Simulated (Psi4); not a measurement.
# C2H3In (SMILES C#[C][InH2]): wB97X-D/def2-TZVPD (density fitting, core potential, sweep point 4)

Aim: the vertical electron affinity of C2H3In at wB97X-D/def2-TZVPD (density fitting, core potential, sweep point 4), from 2 runs. 

Program for the calculation: Psi4 1.11.

4 further runs of the same task are left out: 4 set aside as unsound or not needed.

## Step 1: The system as given

The species is C2H3In (6 atoms), meant as a singlet with charge 0. As SMILES, `C#[C][InH2]`. Geometry: relaxed at PBE0-D4/def2-TZVP.

Bond lengths: C1–C2 1.210 Å, C2–In3 2.097 Å, C1–H4 1.067 Å, In3–H5 1.713 Å, In3–H6 1.713 Å. Angles: C1–C2–In3 180.0°, C2–C1–H4 180.0°, C2–In3–H5 117.0°, C2–In3–H6 117.0°, H5–In3–H6 126.0°.

## Step 2: The energy at wB97X-D/def2-TZVPD (density fitting, core potential, sweep point 4)

job.in reads:

```
memory 1.6 GB

molecule mol {
  0 1
  C     -0.35262289    -3.64339197     0.02853486
  C     -0.13303672    -1.36702788     0.01114938
  In     0.24925488     2.57739746    -0.02003110
  H     -0.54613085    -5.64952522     0.04403062
  H      1.27273054     3.93346493    -2.77562973
  H     -0.49019496     4.14889371     2.71175699
  units bohr
  symmetry c1
}

set basis def2-TZVPD
set puream true
set scf_type df
set dft_radial_points 50
set dft_spherical_points 194

energy('wb97x-d')
```

Launch:

```console
$ psi4 -n 1 job.in job.out
```

job.out:

```text
[...]
    !!!  WARNING: ECP capability is in beta. Please check occupations closely.  !!!
[...]
  Running in c1 symmetry.
[...]
  Nuclear repulsion =   91.358346432264852
[...]
  Multiplicity = 1
[...]
  Nalpha       = 18
  Nbeta        = 18
[...]
    Number of basis functions: 157
[...]
   @DF-RKS iter   1:  -267.85198953793753   -1.35288e+00   4.99997e-03 DIIS/ADIIS
[...]
   @DF-RKS iter   8:  -268.14399860275182   -1.40927e-07   6.96200e-07 DIIS
[...]
    Orbital Energies [Eh]
    ---------------------
    Doubly Occupied:
       1A    -10.281181     2A    -10.274183     3A     -4.793659
       4A     -3.199887     5A     -3.185422     6A     -3.184664
       7A     -0.875723     8A     -0.866330     9A     -0.865473
      10A     -0.864086    11A     -0.860476    12A     -0.829167
      13A     -0.625359    14A     -0.539543    15A     -0.413370
      16A     -0.393585    17A     -0.367002    18A     -0.353905
[...]
  @DF-RKS Final Energy:  -268.14399860275182
   => Energetics <=
    Nuclear Repulsion Energy =             91.3583464322648524
    One-Electron Energy =                -620.3956783707020577
    Two-Electron Energy =                 280.4953569918815219
    DFT Exchange-Correlation Energy =     -19.6009659734362423
    Empirical Dispersion Energy =          -0.0010576827599085
    VV10 Nonlocal Energy =                  0.0000000000000000
    Total Energy =                       -268.1439986027518216
[...]
 Multipole Moments:
 ------------------------------------------------------------------------------------
     Multipole            Electronic (a.u.)      Nuclear  (a.u.)        Total (a.u.)
 ------------------------------------------------------------------------------------
 L = 1.  Multiply by 2.5417464519 to convert [e a0] to [Debye]
 Dipole X            :          3.3021808           -3.2900290            0.0121518
 Dipole Y            :         34.1189678          -33.9949525            0.1240153
 Dipole Z            :         -0.2665656            0.2657071           -0.0008585
 Magnitude           :                                                    0.1246122
[...]
```

Wall time 6.6 s (1 thread of Intel Xeon Platinum 8488C (Sapphire Rapids), shared host); peak memory 0.66 GiB.

## Step 3: The doublet anion, same level

input.in reads:

```
memory 1600 mb

molecule mol {
  -1 2
  C     -0.35262289    -3.64339197     0.02853486
  C     -0.13303672    -1.36702788     0.01114938
  In     0.24925488     2.57739746    -0.02003110
  H     -0.54613085    -5.64952522     0.04403062
  H      1.27273054     3.93346493    -2.77562973
  H     -0.49019496     4.14889371     2.71175699
  units au
  symmetry c1
}

set basis def2-TZVPD
set reference uks
set puream true
set scf_type df
set dft_radial_points 50
set dft_spherical_points 194
set maxiter 150

e_tot, wfn = energy("wb97x-d", return_wfn=True)
```

Launch:

```console
$ psi4 -n 1 input.in input.out
```

input.out:

```text
[...]
    !!!  WARNING: ECP capability is in beta. Please check occupations closely.  !!!
[...]
  Running in c1 symmetry.
[...]
  Nuclear repulsion =   91.358346432264852
[...]
  Multiplicity = 2
[...]
  Nalpha       = 19
  Nbeta        = 18
[...]
    Number of basis functions: 157
[...]
   @DF-UKS iter   1:  -267.67453420332060   -1.17542e+00   5.84788e-03 DIIS/ADIIS
[...]
   @DF-UKS iter  12:  -268.15506734672965   -1.12068e-07   4.15170e-07 DIIS
[...]
   @S^2 Observed:                7.535201325E-01
[...]
    Orbital Energies [Eh]
    ---------------------
    Alpha Occupied:
       1A    -10.111423     2A    -10.105279     3A     -4.576522
       4A     -2.976774     5A     -2.971104     6A     -2.970513
       7A     -0.675920     8A     -0.651514     9A     -0.648998
      10A     -0.646290    11A     -0.646167    12A     -0.644751
      13A     -0.465897    14A     -0.352337    15A     -0.227182
      16A     -0.213843    17A     -0.205814    18A     -0.179535
      19A     -0.005106
    Alpha Virtual:
      20A      0.141931    21A      0.188895    22A      0.200407
      23A      0.205778    24A      0.215909    25A      0.218641
[...]
  @DF-UKS Final Energy:  -268.15506734672965
   => Energetics <=
    Nuclear Repulsion Energy =             91.3583464322648524
    One-Electron Energy =                -627.4265153136202571
    Two-Electron Energy =                 287.5788461383942831
    DFT Exchange-Correlation Energy =     -19.6646869210086948
    Empirical Dispersion Energy =          -0.0010576827599085
    VV10 Nonlocal Energy =                  0.0000000000000000
    Total Energy =                       -268.1550673467297088
[...]
 Multipole Moments:
 ------------------------------------------------------------------------------------
     Multipole            Electronic (a.u.)      Nuclear  (a.u.)        Total (a.u.)
 ------------------------------------------------------------------------------------
 L = 1.  Multiply by 2.5417464519 to convert [e a0] to [Debye]
 Dipole X            :          3.2710461           -3.2900290           -0.0189829
 Dipole Y            :         33.7965790          -33.9949525           -0.1983736
 Dipole Z            :         -0.2639750            0.2657071            0.0017321
 Magnitude           :                                                    0.1992873
[...]
```

It took 11 s on 1 thread of Intel Xeon Platinum 8488C (Sapphire Rapids), shared host; peak memory 0.67 GiB.

## Step 4: Summary of results

At wB97X-D/def2-TZVPD (density fitting, core potential, sweep point 4):

| quantity | value |
| --- | --- |
| singlet C2H3In: total energy | -268.14400 Eh |
| singlet C2H3In: dipole moment | 0.32 D |
| singlet C2H3In: HOMO energy | -9.63 eV |
| singlet C2H3In: LUMO energy | -0.44 eV |
| singlet C2H3In: HOMO–LUMO gap | 9.19 eV |
| singlet C2H3In: dispersion energy | -2.78 kJ/mol |
| doublet anion: total energy | -268.15507 Eh |
| doublet anion: HOMO energy (highest over α and β) | -0.14 eV |
| doublet anion: LUMO energy (lowest over α and β) | 3.86 eV |
| doublet anion: dispersion energy | -2.78 kJ/mol |
| doublet anion: ⟨S²⟩ | 0.754 |
| vertical electron affinity (to the doublet anion) | 0.301 eV |

In words: At fixed nuclei the extra electron is bound by 0.30 eV (29.1 kJ/mol).
